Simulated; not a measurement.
# Os3Rh: one candidate structure, part 2 of 2

Where does Os3Rh go from the start given, ReO3 type (Pm-3m, No. 221)?

DFT PBE, scalar-relativistic, plane waves, PAW.

### 4 Relaxing cell and atoms

input.yaml

```yaml
crystal:
  lattice:
    - [4.6719997164, 0.0, 0.0]
    - [0.0, 4.6719997164, 0.0]
    - [0.0, 0.0, 4.6719997164]
  atoms:
    - { symbol: Os, position: [0.5, 0.0, 0.0] }
    - { symbol: Os, position: [0.0, 0.5, 0.0] }
    - { symbol: Os, position: [0.0, 0.0, 0.5] }
    - { symbol: Rh, position: [0.0, 0.0, 0.0] }
basis:
  ecutwfc: 420
kpoints:
  mp_grid: { grid: [10, 10, 10] }
hamiltonian:
  xc: pbe
scf:
  occupations: { method: gaussian, width: 0.1 }
output:
  forces: true
  stress: true
  eigenvalues: true
  write_density: true
  write_potential: true
  elf: true
  volumetric_format: npy
relax:
  adjacent_minimum: "off"
  f_tol: 0.01
  max_steps: 80
  cell: { stress_tol: 0.05 }
```

Launch:

```
$ dft run input.yaml --threads 1 --pin off --max-ram 2560MiB --backend cpu --events-out ev --progress --plain --runs-dir out
```

Standard output:

```text
Warning: RAYON_NUM_THREADS=1 ignored (pool sized by the plan → 1); use --threads N
Engine: dft, x86_64-unknown-linux-gnu
Pseudopotentials: kind: paw
Pseudopotential: Os, paw, valence charge 16, recommended cutoff 420 eV (normal), Os.paw
Pseudopotential: Rh, paw, valence charge 17, recommended cutoff 420 eV (normal), Rh.paw
Functional definition: PBE
  parameter kappa = 0.804
  parameter beta = 0.06672455060314922
  exchange = pbe_x(kappa = kappa, mu = beta*pi^2/3)
  correlation = pbe_c(beta = beta)
Crystal: 4 atoms, lattice volume = 101.978 Å³
Basis set: ecut = 420 eV, 1935 PW (Γ), exchange–correlation on 64×64×64 points (8 copies of the dense FFT grid, shifted against one another)
Bands: 39, of which v1, the nominal top of the filled ones, is band 33 counted from 1 (32 counted from 0)
Symmetry: 48 space group operations
Space group: Pm-3m (ITA 221), of the structure as read, at distance tolerance 4.7e-5 Å
k-points: 56 of 1000
Non-local potential: Os, projectors of the file, l = 0: 3, l = 1: 2, l = 2: 2, l = 3: 1
Non-local potential: Rh, projectors of the file, l = 0: 3, l = 1: 2, l = 2: 2, l = 3: 1
PAW form: soft (Blöchl's): semilocal exchange-correlation on the pseudo side does not see the compensation charge
PAW one-centre angular grid: Os, 590 points (default); XC on 64 Gauss nodes
PAW one-centre angular grid: Rh, 590 points (default); XC on 64 Gauss nodes
Initial density: superposition of atomic densities (neutral atoms: chi_scale 0, normalization atom), corrected by the library's trained network
Initial wavefunctions: pseudopotential atomic-orbital guess
Functional: x = pbe(κ = 0.804, μ = 0.2195149727645171), c = pbe(β = 0.06672455060314922)
SCF iter   1: F=—  HF=-40542.800460 eV  |F-HF|=—  |Δ(HF+E_count)|=         —  Δρ=2.03e-2  dr2=1.77e-1  ethr=1.77e-3  ⟨swp⟩=5.5  Hψ=7755  notcnv=0
preconditioner: auto → LDOS  [metal: Δε(μ)=0.004 eV  Ē_g=3.932 eV  σ=0.100 eV  W_gap=0.02  n_scr=26 (ndim 8)  ℏωp=21.1 eV  f_vac=0.111  D(μ)=10.85/eV (n_scr^D=146)  β→1.0]
SCF iter   2: F=—  HF=-40542.771529 eV  |F-HF|=—  |Δ(HF+E_count)|=   2.89e-2  Δρ=7.50e-3  dr2=2.96e-2  ethr=2.73e-4  ⟨swp⟩=2.0  Hψ=3837  notcnv=0  defer=32
SCF iter   3: F=—  HF=-40542.766279 eV  |F-HF|=—  |Δ(HF+E_count)|=   5.25e-3  Δρ=3.06e-3  dr2=4.73e-3  ethr=4.56e-5  ⟨swp⟩=2.8  Hψ=4187  notcnv=0  defer=33
SCF iter   4: F=—  HF=-40542.765492 eV  |F-HF|=—  |Δ(HF+E_count)|=   7.87e-4  Δρ=6.06e-4  dr2=3.48e-4  ethr=7.28e-6  ⟨swp⟩=2.6  Hψ=3602  notcnv=0  defer=32
SCF iter   5: F=—  HF=-40542.765537 eV  |F-HF|=—  |Δ(HF+E_count)|=   4.56e-5  Δρ=1.74e-4  dr2=1.71e-5  ethr=5.36e-7  ⟨swp⟩=2.1  Hψ=3042  notcnv=0  defer=32
SCF iter   6: F=—  HF=-40542.765433 eV  |F-HF|=—  |Δ(HF+E_count)|=   1.04e-4  Δρ=2.21e-5  dr2=4.89e-7  ethr=2.63e-8  ⟨swp⟩=2.9  Hψ=4309  notcnv=0  defer=31
SCF iter   7: F=-40542.765433 eV  HF=-40542.765433 eV  |F-HF|=3.48e-9  |Δ(HF+E_count)|=   3.46e-7  Δρ=2.49e-6  dr2=5.83e-9  ethr=1.54e-10  ⟨swp⟩=11.9  Hψ=15046  notcnv=0
SCF 1 converged in 7 iterations: F = -40542.765433 eV  dr2 = 5.83e-9
relax step   1: F+E_penalty+E_count = -40542.76543339 eV  Δ(F+E_penalty+E_count) = +0.000e0 eV  max|allowed force component| = 2.261e-29 eV/Å  Δτ_max = 0.0000 Å  P = +0.780 GPa  Ω = 101.978 Å³  (7 SCF iters, dr2 threshold 1.00e-7 eV, accepted)
Crystal: 4 atoms, lattice volume = 102.990 Å³
Basis set: ecut = 420 eV, 2007 PW (Γ), exchange–correlation on 64×64×64 points (8 copies of the dense FFT grid, shifted against one another)
Initial density: handed on by an earlier stage of this run
Initial wavefunctions: those handed on with the density
iter 1 solved again at ethr=3.15e-6 eV; its pass at ethr=3.10e-3 eV (dr2=2.05e-3 eV) is discarded
SCF iter   1: F=—  HF=-40542.766402 eV  |F-HF|=—  |Δ(HF+E_count)|=         —  Δρ=1.17e-3  dr2=2.28e-3  ethr=3.15e-6  ⟨swp⟩=2.0  Hψ=8888  notcnv=0
preconditioner: auto → LDOS  [metal: Δε(μ)=0.009 eV  Ē_g=3.880 eV  σ=0.100 eV  W_gap=0.05  n_scr=26 (ndim 8)  ℏωp=21.0 eV  f_vac=0.118  D(μ)=11.25/eV (n_scr^D=170)  β→1.0]
SCF iter   2: F=—  HF=-40542.766181 eV  |F-HF|=—  |Δ(HF+E_count)|=   2.22e-4  Δρ=2.61e-4  dr2=2.01e-5  ethr=3.15e-6  ⟨swp⟩=2.0  Hψ=2311  notcnv=0
SCF iter   3: F=—  HF=-40542.766065 eV  |F-HF|=—  |Δ(HF+E_count)|=   1.15e-4  Δρ=6.46e-5  dr2=3.27e-6  ethr=6.15e-10  ⟨swp⟩=12.5  Hψ=19761  notcnv=0
SCF iter   4: F=-40542.766065 eV  HF=-40542.766065 eV  |F-HF|=1.74e-7  |Δ(HF+E_count)|=   3.73e-7  Δρ=2.32e-5  dr2=3.21e-7  ethr=6.15e-10  ⟨swp⟩=7.8  Hψ=15603  notcnv=0
SCF 2 converged in 4 iterations: F = -40542.766065 eV  dr2 = 3.21e-7
relax step   2: F+E_penalty+E_count = -40542.76606473 eV  Δ(F+E_penalty+E_count) = -6.313e-4 eV  max|allowed force component| = 6.968e-29 eV/Å  Δτ_max = 0.0000 Å  P = -0.454 GPa  Ω = 102.990 Å³  energy of the carried Pulay correction = -3.602e-4 eV  (4 SCF iters, dr2 threshold 4.00e-7 eV, accepted)
Crystal: 4 atoms, lattice volume = 102.616 Å³
iter 1 solved again at ethr=4.31e-7 eV; its pass at ethr=3.10e-3 eV (dr2=2.80e-4 eV) is discarded
SCF iter   1: F=—  HF=-40542.766886 eV  |F-HF|=—  |Δ(HF+E_count)|=         —  Δρ=4.34e-4  dr2=3.07e-4  ethr=4.31e-7  ⟨swp⟩=2.1  Hψ=8789  notcnv=0
preconditioner: auto → LDOS  [metal: Δε(μ)=0.007 eV  Ē_g=3.896 eV  σ=0.100 eV  W_gap=0.04  n_scr=26 (ndim 8)  ℏωp=21.1 eV  f_vac=0.117  D(μ)=11.22/eV (n_scr^D=146)  β→1.0]
SCF iter   2: F=—  HF=-40542.766736 eV  |F-HF|=—  |Δ(HF+E_count)|=   1.51e-4  Δρ=1.03e-4  dr2=3.34e-6  ethr=4.31e-7  ⟨swp⟩=2.0  Hψ=2358  notcnv=0
SCF iter   3: F=—  HF=-40542.766736 eV  |F-HF|=—  |Δ(HF+E_count)|=   5.51e-7  Δρ=3.63e-5  dr2=9.30e-7  ethr=6.15e-10  ⟨swp⟩=11.8  Hψ=16868  notcnv=0
SCF iter   4: F=-40542.766736 eV  HF=-40542.766736 eV  |F-HF|=3.96e-8  |Δ(HF+E_count)|=   2.03e-7  Δρ=1.18e-5  dr2=7.67e-8  ethr=6.15e-10  ⟨swp⟩=9.8  Hψ=15331  notcnv=0
SCF 3 converged in 4 iterations: F = -40542.766736 eV  dr2 = 7.67e-8
relax step   3: F+E_penalty+E_count = -40542.76673605 eV  Δ(F+E_penalty+E_count) = -6.713e-4 eV  max|allowed force component| = 8.041e-30 eV/Å  Δτ_max = 0.0000 Å  P = -0.005 GPa  Ω = 102.616 Å³  energy of the carried Pulay correction = -2.273e-4 eV  (4 SCF iters, dr2 threshold 4.00e-7 eV, accepted)
Initial wavefunctions: pseudopotential atomic-orbital guess (no wavefunctions were taken with the density)
iter 1 solved again at ethr=2.36e-7 eV; its pass at ethr=3.10e-3 eV (dr2=1.54e-4 eV) is discarded
SCF iter   1: F=—  HF=-40542.766080 eV  |F-HF|=—  |Δ(HF+E_count)|=         —  Δρ=1.71e-4  dr2=7.97e-7  ethr=2.36e-7  ⟨swp⟩=4.2  Hψ=14359  notcnv=0
preconditioner: auto → LDOS  [metal: Δε(μ)=0.008 eV  Ē_g=3.897 eV  σ=0.100 eV  W_gap=0.05  n_scr=26 (ndim 8)  ℏωp=21.1 eV  f_vac=0.117  D(μ)=11.21/eV (n_scr^D=146)  β→1.0]
SCF iter   2: F=—  HF=-40542.766957 eV  |F-HF|=—  |Δ(HF+E_count)|=   8.77e-4  Δρ=8.02e-6  dr2=4.59e-8  ethr=1.23e-9  ⟨swp⟩=3.0  Hψ=3850  notcnv=0
SCF iter   3: F=—  HF=-40542.766957 eV  |F-HF|=—  |Δ(HF+E_count)|=   8.74e-8  Δρ=3.58e-6  dr2=1.15e-8  ethr=7.06e-11  ⟨swp⟩=2.9  Hψ=3760  notcnv=0
SCF iter   4: F=—  HF=-40542.766957 eV  |F-HF|=—  |Δ(HF+E_count)|=   9.89e-9  Δρ=1.87e-6  dr2=2.08e-9  ethr=1.76e-11  ⟨swp⟩=2.2  Hψ=3391  notcnv=0
SCF iter   5: F=—  HF=-40542.766957 eV  |F-HF|=—  |Δ(HF+E_count)|=   4.62e-9  Δρ=7.48e-7  dr2=4.00e-10  ethr=3.19e-12  ⟨swp⟩=2.0  Hψ=2502  notcnv=0
SCF iter   6: F=-40542.766957 eV  HF=-40542.766957 eV  |F-HF|=2.18e-11  |Δ(HF+E_count)|=  1.24e-10  Δρ=1.34e-7  dr2=1.06e-11  ethr=1.00e-12  ⟨swp⟩=5.0  Hψ=10925  notcnv=0
SCF 4 converged in 6 iterations: F = -40542.766957 eV  dr2 = 1.06e-11
relax step   4: F+E_penalty+E_count = -40542.76695715 eV  Δ(F+E_penalty+E_count) = -2.211e-4 eV  max|allowed force component| = 3.093e-29 eV/Å  Δτ_max = 0.0000 Å  P = -0.006 GPa  Ω = 102.616 Å³  stress off target by 6.31e-3 GPa  SCF on the basis re-selected at this cell (its energy is not comparable with the rows above)  (6 SCF iters)
basis re-selected at this cell: Δ(F+E_penalty+E_count) = -2.211e-4 eV, ΔP = -0.001 GPa vs the last step (what re-selecting the basis moved, of the pressure what is left beyond the Pulay correction that the steps carried, after the strain that the cell walked since its last selection, with what the two solves' SCF thresholds leave and, on support functions, any second-order correction that the steps lacked; it is no measure of the basis error at this ecutwfc). This SCF's stress stands 6.31e-3 GPa from its target on what of the cell is left free (relax.cell.stress_tol is 5.00e-2 GPa) and its largest allowed force component is 3.09e-29 eV/Å (relax.f_tol is 1.00e-2 eV/Å): within both
SCF converged after 6 iterations
Free energy (F): -40542.766957 eV
Harris-Foulkes:  -40542.766957 eV  (|F-HF|=2.18e-11)
Internal energy: -40542.710903 eV  (E = F + TS)
E sigma→0 (E₀):  -40542.738930 eV
Entropy (-TS):   -0.056054 eV (-14.014 meV/atom)
Fermi energy:    11.261804 eV
--- Per-component energies (eV) ---
  E_band       = -1146.210448
  E_kinetic    = 2258.093965
  E_local      = -8834.925401  (includes V_loc(G=0)·N_el)
  E_nonlocal   = 346.833703
  E_hartree    = 3549.087936
  E_xc         = -1011.330348
  E_vxc        = -1115.801773  (∫ρ·V_xc dr)
  E_paw        = -30621.611193  (= ΣΔE_a)
  E_vpaw       = -898.587567  (= ΣTr[D̂ρ^β])
  E_aug_tail   = 0.000672  (compensation charges beyond the density's cutoff)
  E_ewald      = -6228.860236
  E_smearing   = -0.056054  (= −TS)
  E_closure    = 0.000000  (closes the sum)
  Σ components = -40542.766957   (vs F -40542.766957, Δ=0.00e0)
--- Forces (eV/Å), atoms counted from 1 ---
  atom   1  Os    -0.00000000     0.00000000    -0.00000000
  atom   2  Os    -0.00000000     0.00000000     0.00000000
  atom   3  Os    -0.00000000     0.00000000    -0.00000000
  atom   4  Rh    -0.00000000     0.00000000    -0.00000000
  max |Σ_I F_I| component: 4.46e-29 eV/Å
--- Stress (GPa, compression-positive) ---
       -0.006308      -0.000000      -0.000000
       -0.000000      -0.006308       0.000000
       -0.000000       0.000000      -0.006308
  P = ⅓ Tr σ = -0.0063 GPa (-0.063 kbar)
--- Band table (eV; the first three rows and the last of 56) ---
  k-point 0: bands = ["-74.5484", "-74.5384", "-74.5384", "-69.1722", "-37.3524", "-37.3524", "-37.3524", "-34.1856", "-34.1856", "-34.1856", "-33.7446", "-33.7446", "-33.7446", "-33.7407", "-33.7407", "-33.7407", "3.9819", "4.1482", "4.1482", "4.8920", "4.8920", "4.8920", "8.0039", "9.0484", "9.0484", "10.8633", "10.8633", "10.8633", "11.6948", "11.6948", "11.6948", "12.0852", "12.0852", "12.0852", "12.0941", "13.1025", "13.1025", "13.1025", "13.2782"]
  k-point 1: bands = ["-74.5481", "-74.5385", "-74.5384", "-69.1725", "-37.3522", "-37.3522", "-37.3331", "-34.2111", "-34.1856", "-34.1856", "-33.7447", "-33.7447", "-33.7446", "-33.7410", "-33.7410", "-33.7407", "4.0371", "4.1512", "4.2769", "4.8965", "4.9518", "4.9518", "8.0527", "9.0468", "9.1075", "10.8471", "10.8479", "10.8479", "11.3319", "11.3319", "11.6949", "11.9971", "11.9971", "12.0318", "12.0843", "12.5060", "13.2517", "13.3801", "13.5295"]
  k-point 2: bands = ["-74.5474", "-74.5388", "-74.5384", "-69.1731", "-37.3517", "-37.3517", "-37.2813", "-34.2793", "-34.1856", "-34.1856", "-33.7450", "-33.7450", "-33.7447", "-33.7416", "-33.7416", "-33.7408", "4.1022", "4.1589", "4.7459", "4.9084", "5.1206", "5.1206", "8.1990", "9.0354", "9.2799", "10.5873", "10.5873", "10.8047", "10.8350", "10.8350", "11.5977", "11.6951", "11.8414", "11.9507", "11.9507", "12.0820", "12.9243", "13.1915", "14.2355"]
  k-point 55: bands = ["-74.5402", "-74.5402", "-74.5402", "-69.1799", "-37.1292", "-37.1292", "-37.1292", "-34.5158", "-34.4463", "-34.4463", "-33.7811", "-33.7811", "-33.7811", "-33.7127", "-33.7127", "-33.7127", "6.8063", "6.8063", "6.8063", "7.0643", "7.0643", "7.0643", "7.1248", "7.1248", "9.0702", "9.4636", "9.4636", "9.4636", "9.7129", "9.9105", "9.9105", "9.9105", "11.3518", "11.3518", "11.7521", "11.7521", "11.7521", "13.4876", "13.4876"]
--- Relaxed structure (3 steps of the walk, 3 accepted, 1 SCFs on fresh bases) ---
  F+E_penalty+E_count = -40542.76695715 eV   max|allowed force component| = 3.093e-29 eV/Å   (the final SCF, on the basis selected at the relaxed cell)
  cell:  # Å, volume = 102.6156 Å³
    - [4.681709774068427, 1.4765462906968809e-33, -5.7777898331617076e-34]
    - [1.4765462906968809e-33, 4.681709774068427, 0.0]
    - [-5.7777898331617076e-34, 0.0, 4.681709774068427]
  atoms:
    - { symbol: Os, position: [0.5, 8.386803809738759e-39, -1.34188860975342e-38] }
    - { symbol: Os, position: [4.696610134188822e-38, 0.5, 2.0128329147260647e-38] }
    - { symbol: Os, position: [2.0128329133060425e-38, -1.1741525331317254e-38, 0.5] }
    - { symbol: Rh, position: [-6.709443026341938e-39, -1.8450968392331909e-38, -2.012832914804173e-38] }
```

It took 46 s on 1 thread of Intel Xeon Platinum 8488C (Sapphire Rapids), shared host; peak memory 0.51 GiB.

The steps of the relaxation:

| step | E - E(step 1) (eV/cell) | largest force component (eV/Å) | pressure (GPa) | volume (Å³) |
| --- | --- | --- | --- | --- |
| 1 | 0.0000 | 0.0000 | 0.78 | 101.98 |
| 2 | -0.0006 | 0.0000 | -0.45 | 102.99 |
| 3 | -0.0013 | 0.0000 | -0.01 | 102.62 |
| 4 | -0.0015 | 0.0000 | -0.01 | 102.62 |

Step 1 is the start. Step 4 repeats the geometry before it on a plane-wave basis chosen anew for that cell, so its energy need not be comparable with the rows above.

|  | before | after | change |
| --- | --- | --- | --- |
| a (Å) | 4.672 | 4.682 | +0.2 % |
| b (Å) | 4.672 | 4.682 | +0.2 % |
| c (Å) | 4.672 | 4.682 | +0.2 % |
| volume (Å³/atom) | 25.49 | 25.65 | +0.6 % |
| shortest distance (Å) | 2.336 | 2.341 | +0.2 % |
| space group (0.01 Å) | Pm-3m | Pm-3m | same |

Forces and stress were held to the start's 48 operations: a distortion of lower symmetry was not tested.

Density in a lattice plane of the grid's cell (edges 4.68 and 4.68 Å, at 0.000 of the third edge), which holds Os and Rh.

Ten even steps from ' ' (0.04 e/Å³) to '@' (15.09 e/Å³):
```
%%##++::..      ..::====++====::..      ..::++##
++==--..          ..::--==--::..          ..--==
::::..              ....::....              ..::
                                                
                                                
                                                
::....                                      ....
==--::..                                  ..::--
++====::..                              ..::====
++++==--..                              ..--==++
++====::..                              ..::====
==--::..                                  ..::--
::....                                      ....
                                                
                                                
                                                
::::..              ....::....              ..::
++==--..          ..::--==--::..          ..--==
%%##++::..      ..::====++====::..      ..::++##
@@%%**--..      ..--==++++++==--..      ..--**%%
```
Columns run along the first of these edges and rows up along the second, over one cell in 24 and 20 even steps from the bottom left corner. Atoms in the plane (fractional): Os at (0.50, 1.00), Os at (0.00, 0.50), Rh at (1.00, 1.00).

ELF in the same plane.

Ten even steps from '0' (0.08) to '9' (0.77):
```
999753336886568863335799
997532333678887633323579
665323322356765322332356
333234432123432123443233
333344432212221223444333
443223333221112233332234
775322233211111233222357
887632222110001122223678
568752221100000112225786
247863211100000111236874
568752221100000112225786
887632222110001122223678
775322233211111233222357
443223333221112233332234
333344432212221223444333
333234432123432123443233
665323322356765322332356
997532333678887633323579
999753336886568863335799
999853347984248974335899
```
Columns run along the first of these edges and rows up along the second, over one cell in 24 and 20 even steps from the bottom left corner. Atoms in the plane (fractional): Os at (0.50, 1.00), Os at (0.00, 0.50), Rh at (1.00, 1.00).

Both are smooth fields of the valence electrons: close to the nuclei they are not physical.

### 5 The same system, input altered

input.yaml

```yaml
crystal:
  lattice:
    - [4.6817097741, 0.0, 0.0]
    - [0.0, 4.6817097741, 0.0]
    - [0.0, 0.0, 4.6817097741]
  atoms:
    - { symbol: Os, position: [0.5, 0.0, 0.0] }
    - { symbol: Os, position: [0.0, 0.5, 0.0] }
    - { symbol: Os, position: [0.0, 0.0, 0.5] }
    - { symbol: Rh, position: [0.0, 0.0, 0.0] }
basis:
  ecutwfc: 420
kpoints:
  mp_grid: { grid: [1, 1, 1] }
hamiltonian:
  xc: pbe
scf:
  occupations: { method: gaussian, width: 0.1 }
  max_iter: 60
output:
  forces: true
  eigenvalues: true
  stress: true
```

Launch:

```
$ dft run input.yaml --threads 1 --pin off --max-ram 2560MiB --backend cpu --events-out ev --progress --plain --runs-dir out
```

Standard output, cut to the lines that bear on the results:

```text
Warning: RAYON_NUM_THREADS=1 ignored (pool sized by the plan → 1); use --threads N
[...]
Pseudopotentials: kind: paw
Pseudopotential: Os, paw, valence charge 16, recommended cutoff 420 eV (normal), Os.paw
Pseudopotential: Rh, paw, valence charge 17, recommended cutoff 420 eV (normal), Rh.paw
Functional definition: PBE
[...]
Crystal: 4 atoms, lattice volume = 102.616 Å³
Basis set: ecut = 420 eV, 2007 PW (Γ), exchange–correlation on 64×64×64 points (8 copies of the dense FFT grid, shifted against one another)
Bands: 39, of which v1, the nominal top of the filled ones, is band 33 counted from 1 (32 counted from 0)
Symmetry: 48 space group operations
Space group: Pm-3m (ITA 221), of the structure as read, at distance tolerance 4.7e-5 Å
k-points: 1
[...]
SCF iter   1: F=—  HF=-40538.877084 eV  |F-HF|=—  |Δ(HF+E_count)|=         —  Δρ=1.06e-1  dr2=9.84e0  ethr=1.77e-3  ⟨swp⟩=6.0  Hψ=130  notcnv=0
[...]
SCF iter  11: F=-40536.963274 eV  HF=-40536.963274 eV  |F-HF|=5.53e-9  |Δ(HF+E_count)|=   9.52e-8  Δρ=2.35e-6  dr2=2.75e-9  ethr=1.54e-10  ⟨swp⟩=5.0  Hψ=144  notcnv=0
[...]
SCF converged after 11 iterations
Free energy (F): -40536.963274 eV
[...]
E sigma→0 (E₀):  -40536.838591 eV
Entropy (-TS):   -0.249366 eV (-62.342 meV/atom)
Fermi energy:    13.036966 eV
[...]
--- Forces (eV/Å), atoms counted from 1 ---
  atom   1  Os    -0.00000000    -0.00000000     0.00000000
  atom   2  Os    -0.00000000     0.00000000     0.00000000
  atom   3  Os    -0.00000000     0.00000000    -0.00000000
  atom   4  Rh     0.00000000     0.00000000     0.00000000
[...]
--- Stress (GPa, compression-positive) ---
       14.158523      -0.000000       0.000000
       -0.000000      14.158523       0.000000
       -0.000000       0.000000      14.158523
  P = ⅓ Tr σ = 14.1585 GPa (141.585 kbar)
--- Band table (eV) ---
[...]
```

It took 1.4 s on 1 thread of Intel Xeon Platinum 8488C (Sapphire Rapids), shared host; peak memory 0.32 GiB.

### 6 Can this result be trusted?

This run ends as converged. Convergence says nothing about whether the input makes sense.

The suspect setting: kpoints.mp_grid.grid is [1, 1, 1]. The zone is sampled at a single point, which suits only large cells or molecules.

To undo it: set kpoints.mp_grid.grid to [10, 10, 10].

```csv
run,ending,energy change,pressure (GPa),gap (eV),force (eV/Å),cycles,time
step 4,converged,0,0.0,0.00,0.00,-,46 s
altered,converged,+1.45 eV/atom,14.2,0.00,0.00,11,1.4 s
```

Changing the k-point mesh moves the energy by +1.45 eV/atom, and the pressure goes from 0.0 to 14.2 GPa. The energy is not variational in the mesh, so the sign tells nothing.

### 7 Results

This closing draws on all 2 parts. Changes of volume or cell count from the first structure of part 1.

Formation energies count from the elements, computed with the same settings in runs not shown here.

| quantity | value |
| --- | --- |
| cell | a = 4.682 Å, b = 4.682 Å, c = 4.682 Å, α = 90.00°, β = 90.00°, γ = 90.00° |
| space group | Pm-3m (No. 221) |
| volume | 25.65 Å³/atom |
| gap on the mesh | none (metal) |
| formation energy from the elements | +3.448 eV/atom |

**Reading.** The space group stayed Pm-3m, and from the first guess the volume went from 16.66 to 25.65 Å³/atom. The formation energy of +3.45 eV/atom is positive, so the elements lie lower than this structure; another structure of the compound can lie lower. The runs treat Os without spin-orbit coupling.
